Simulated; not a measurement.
# Ge4As: one candidate of a structure search, part 3 of 3

Aim: relax a trial structure of Ge4As and see where it ends.

DFT PBE, scalar-relativistic, plane waves, PAW.

**5. Changed: ecutrho_ratio 9, mp_grid.grid [7, 7, 7], pseudopotentials.kind nc, ecutwfc left out**

The input, input.yaml:

```yaml
crystal:
  lattice:
    - [-2.5957682155, 2.5957682155, 3.9872919524]
    - [2.5957682155, -2.5957682155, 3.9872919524]
    - [2.5957682155, 2.5957682155, -3.9872919524]
  atoms:
    - { symbol: Ge, position: [0.5, 0.0, 0.5] }
    - { symbol: Ge, position: [0.0, 0.5, 0.5] }
    - { symbol: Ge, position: [0.3317266938, 0.3317266938, 0.0] }
    - { symbol: Ge, position: [0.6682733062, 0.6682733062, 0.0] }
    - { symbol: As, position: [0.0, 0.0, 0.0] }
basis:
  ecutrho_ratio: 9
kpoints:
  mp_grid: { grid: [7, 7, 7] }
hamiltonian:
  xc: pbe
  pseudopotentials: { kind: nc }
scf:
  occupations: { method: gaussian, width: 0.1 }
output:
  forces: true
  eigenvalues: true
  stress: true
```

The run is started by

```console
> dft run input.yaml --threads 1 --pin off --max-ram 2560MiB --backend cpu --events-out ev --progress --plain --runs-dir out
```

What it wrote (excerpt; [...] marks lines left out):

```text
Warning: RAYON_NUM_THREADS=1 ignored (pool sized by the plan → 1); use --threads N
[...]
Pseudopotentials: kind: nc
Pseudopotential: Ge, nc, valence charge 14, recommended cutoff 1061.244064 eV (normal), Ge.nc.paw
Pseudopotential: As, nc, valence charge 15, recommended cutoff 1142.878222 eV (normal), As.nc.paw
Functional definition: PBE
[...]
Crystal: 5 atoms, lattice volume = 107.466 Å³
[...]
  atom   2  Ge     0.00000000     0.00000000    -0.00000000
  atom   3  Ge    -0.00000000     0.00000000     0.17824342
  atom   4  Ge    -0.00000000    -0.00000000    -0.17824342
  atom   5  As    -0.00000000     0.00000000    -0.00000000
[...]
--- Stress (GPa, compression-positive) ---
        1.010790       0.000000       0.000000
        0.000000       1.010790       0.000000
        0.000000       0.000000      -1.615225
  P = ⅓ Tr σ = 0.1355 GPa (1.355 kbar)
--- Band table (eV; the first three rows and the last of 40) ---
[...]
```

Run time: 32 s. Hardware: 1 thread of Intel Xeon Platinum 8259CL at 2.50GHz (Skylake/Cascade Lake), shared host; peak memory 1.2 GiB.

| run | ending | energy change | pressure (GPa) | gap (eV) | force (eV/Å) | cycles | time |
| --- | --- | --- | --- | --- | --- | --- | --- |
| step 4 | converged | - | 0.0 | 0.00 | 0.00 | - | 2.9 min |
| variant | converged | not comparable | 0.1 | 0.00 | 0.18 | 8 | 32 s |

A change of potentials puts the total energy on another scale; the largest force goes from 0.00 to 0.18 eV/Å. The numerical grids, k-point mesh and cutoff changed too.

**6. Summary of results**

The summary covers parts 1 to 3. Changes of volume or cell count from the first structure of part 1.

| quantity | value |
| --- | --- |
| symmetry at the end (tolerance 0.05 Å) | space group I4/mmm (No. 139) |
| conventional cell | a = 5.192 Å, b = 5.192 Å, c = 7.975 Å, α = 90.00°, β = 90.00°, γ = 90.00° |
| volume | 21.49 Å³/atom |
| energy over the elements | +0.39 eV/atom |
| gap on the mesh | none (metal) |

The space group I4/mmm (No. 139) is kept, and the volume per atom shrinks by 2.1 % from the first guess. The formation energy is positive, so the separate elements lie lower. No finished test with a distortion of lower symmetry is shown, so the end may be a saddle point.
